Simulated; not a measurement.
# Cl2GeH2: harmonic frequencies at the relaxed geometry in Python

Aim: harmonic frequencies at the relaxed geometry, for Cl2GeH2, run from a script. SMILES: [Cl][GeH2][Cl].

Computed with an electronic-structure code, driven from Python. Level of theory: CAM-B3LYP/def2-SVP.

## (1) The structure

Bond lengths: Cl1–Ge2 2.133 Å, Ge2–Cl3 2.136 Å, Ge2–H4 1.539 Å, Ge2–H5 1.548 Å. Angles: Cl1–Ge2–Cl3 107.7°, Cl1–Ge2–H4 112.8°, Cl1–Ge2–H5 111.1°, Cl3–Ge2–H4 107.6°, Cl3–Ge2–H5 109.9°, H4–Ge2–H5 107.7°.

The script reads cl2geh2.xyz:

```xyz
5

Cl   -1.77320   -0.17980    1.03130
Ge    0.00270    0.06650   -0.12380
Cl    1.55460   -1.05460    0.82370
H    -0.14300   -0.46380   -1.56080
H     0.40890    1.55800   -0.21180
```

## (2) Script

freq.py

```python
import itertools
import warnings

import dft as az
from ase.data import atomic_numbers, covalent_radii
import numpy as np

warnings.simplefilter("ignore", az.DeckWarning)

mol = az.Crystal.molecule_from_extxyz("cl2geh2.xyz")

model = mol.calculation()
model = model.basis(gaussian="def2-SVP")
model = model.functional("cam_b3lyp")
symbols = [site.symbol for site in mol.cartesian_sites]
start = np.array([site.position_ang for site in mol.cartesian_sites], dtype=float)
rep = model.relax(force_tolerance=0.003, max_steps=100).run().report
end = np.array(rep["positions_ang"])

radius = [covalent_radii[atomic_numbers[s]] for s in symbols]
span = lambda where, i, j: np.linalg.norm(where[i] - where[j])
bonded = [(i, j) for i, j in itertools.combinations(range(len(symbols)), 2) if min(span(start, i, j), span(end, i, j)) < 1.2 * (radius[i] + radius[j])]
print("pair        before    after (A)")
for i, j in bonded:
    print(f"{symbols[i]}{i}-{symbols[j]}{j}".ljust(10), f"{span(start, i, j):8.4f} {span(end, i, j):8.4f}")
for first, second in list(itertools.combinations(bonded, 2)):
    shared = set(first) & set(second)
    if shared and symbols[(j := shared.pop())] != "H":
        i, k = sorted((set(first) | set(second)) - {j})
        u, v = end[i] - end[j], end[k] - end[j]
        angle = np.degrees(np.arccos(np.clip(u @ v / np.linalg.norm(u) / np.linalg.norm(v), -1, 1)))
        print(f"final angle {symbols[i]}{i}-{symbols[j]}{j}-{symbols[k]}{k}: {angle:.2f} deg")

minimum = az.Crystal.molecule()
for symbol, place in zip(symbols, end):
    minimum = minimum.atom(symbol, place.tolist())
vibrating = (
    minimum.calculation()
    .basis(gaussian="def2-SVP")
    .functional("cam_b3lyp")
    .phonons(temperatures=(100, 500, 100))
)
vib = vibrating.run().report["vibrations"]
sums = vib["harmonic_sums"]
modes = [m["omega_inv_cm"] for m in sums["modes_at_gamma"] if m["rigid_motion"] == "no"]
print("frequencies (1/cm):", " ".join(f"{w:.0f}" for w in modes))
print("imaginary modes:", sum(w < 0 for w in modes), " zero-point energy:", round(sums["zero_point_energy_ev"], 4), "eV")
print("T (K)   F_vib (eV)   S_vib (meV/K)   C_vib (meV/K)")
for row in zip(sums["temperatures_k"], sums["vibrational_free_energy_ev"], vib["entropy_ev_per_k"], vib["heat_capacity_ev_per_k"]):
    print(f"{row[0]:6.1f} {row[1]:11.4f} {1000 * row[2]:13.4f} {1000 * row[3]:15.4f}")
```

## (3) What the engine is handed

The package turns the script's settings into the engine's input (first run):

```yaml
crystal:
  periodic: [false, false, false]
  atoms:
    - { symbol: Cl, position_ang: [-1.7732, -0.1798, 1.0313] }
    - { symbol: Ge, position_ang: [0.0027, 0.0665, -0.1238] }
    - { symbol: Cl, position_ang: [1.5546, -1.0546, 0.8237] }
    - { symbol: H, position_ang: [-0.143, -0.4638, -1.5608] }
    - { symbol: H, position_ang: [0.4089, 1.558, -0.2118] }
basis:
  gaussian:
    orbitals: def2-SVP
hamiltonian:
  xc: cam_b3lyp
relax:
  f_tol: 0.003
  max_steps: 100
```

## (4) Launch

Started as:

```sh
$ python freq.py
```

Log:

```text
pair        before    after (A)
Cl0-Ge1      2.1328   2.1491
Ge1-Cl2      2.1361   2.1491
Ge1-H3       1.5386   1.5263
Ge1-H4       1.5483   1.5263
final angle Cl0-Ge1-Cl2: 108.55 deg
final angle Cl0-Ge1-H3: 108.20 deg
final angle Cl0-Ge1-H4: 108.20 deg
final angle Cl2-Ge1-H3: 108.20 deg
final angle Cl2-Ge1-H4: 108.20 deg
final angle H3-Ge1-H4: 115.33 deg
frequencies (1/cm): 152 430 449 530 668 814 871 2215 2226
imaginary modes: 0  zero-point energy: 0.518 eV
T (K)   F_vib (eV)   S_vib (meV/K)   C_vib (meV/K)
 100.0      0.5169        0.0369          0.0744
 200.0      0.5088        0.1308          0.2181
 300.0      0.4901        0.2448          0.3455
 400.0      0.4600        0.3568          0.4313
 500.0      0.4190        0.4598          0.4908
```

It took 85 s on 1 thread of Arm Neoverse V1, shared host; peak memory 0.26 GiB.

## (5) Inputs of later runs

The engine's inputs for the other runs:

Run 2, against run 1:

```diff
@@ -4,5 +4,5 @@
-    - { symbol: Cl, position_ang: [-1.7732, -0.1798, 1.0313] }
-    - { symbol: Ge, position_ang: [0.0027, 0.0665, -0.1238] }
-    - { symbol: Cl, position_ang: [1.5546, -1.0546, 0.8237] }
-    - { symbol: H, position_ang: [-0.143, -0.4638, -1.5608] }
-    - { symbol: H, position_ang: [0.4089, 1.558, -0.2118] }
+    - { symbol: Cl, position_ang: [-1.7827258591908888, -0.15588948223566965, 0.9793594700534343] }
+    - { symbol: Ge, position_ang: [0.027265248486951162, 0.0795334909373104, -0.15515386608892365] }
+    - { symbol: Cl, position_ang: [1.5901659388873193, -1.0341296224656449, 0.8121304512954505] }
+    - { symbol: H, position_ang: [-0.19740263861804486, -0.519517654027257, -1.540939341548111] }
+    - { symbol: H, position_ang: [0.41269731043466285, 1.5563032677912616, -0.13679671371184982] }
@@ -14,3 +14,5 @@
-relax:
-  f_tol: 0.003
-  max_steps: 100
+phonons:
+  temperatures:
+    t_min: 100.0
+    t_max: 500.0
+    t_step: 100.0
```

## (6) What each run gave

The 2 runs, in the order started:

```
run  kind of run  energy from run 1 (eV)  SCF cycles in all  CPU time (s)
  1   relaxation                  0.0000                 48            18
  2      phonons                  0.0000                194            66
```

## (7) The relaxation of run 1, step by step

Step by step:

| step | energy from step 1 (eV) | largest force component (eV/Å) |
| --- | --- | --- |
| 1 | 0.0000 | 0.6888 |
| 2 | -0.0313 | 0.2346 |
| 3 | -0.0400 | 0.2249 |
| 4 | -0.0424 | 0.0133 |
| 5 | -0.0424 | 0.0002 |

Step 1 is the start.

Before: Bond lengths: Cl1–Ge2 2.133 Å, Ge2–Cl3 2.136 Å, Ge2–H4 1.539 Å, Ge2–H5 1.548 Å. Angles: Cl1–Ge2–Cl3 107.7°, Cl1–Ge2–H4 112.8°, Cl1–Ge2–H5 111.1°, Cl3–Ge2–H4 107.6°, Cl3–Ge2–H5 109.9°, H4–Ge2–H5 107.7°.

After: Bond lengths: Cl1–Ge2 2.149 Å, Ge2–Cl3 2.149 Å, Ge2–H4 1.526 Å, Ge2–H5 1.526 Å. Angles: Cl1–Ge2–Cl3 108.5°, Cl1–Ge2–H4 108.2°, Cl1–Ge2–H5 108.2°, Cl3–Ge2–H4 108.2°, Cl3–Ge2–H5 108.2°, H4–Ge2–H5 115.3°.

## (8) Vibrations

Frequencies (cm⁻¹; negative: imaginary): 152, 430, 449, 530, 668, 814, 871, 2215, 2226.

## (9) Outcome

| quantity | value |
| --- | --- |
| runs compared | 2 |
| moves of the relaxation of run 1 | 4 |
| energy gained in run 1 | 0.042 eV |
| last largest force component of run 1 | 0.0002 eV/Å |
| highest frequency | 2226 cm⁻¹ |
| imaginary modes | 0 |
| zero-point energy | 0.518 eV |

In words: Run 1: The relaxation took 4 moves; the largest shift is 0.080 Å, of atom 4 (H). All frequencies are real, so the geometry is a minimum. The values are harmonic; measured fundamentals also hold anharmonic shifts, mostly downward for stretches. The frequencies are harmonic and unscaled, in a modest basis.
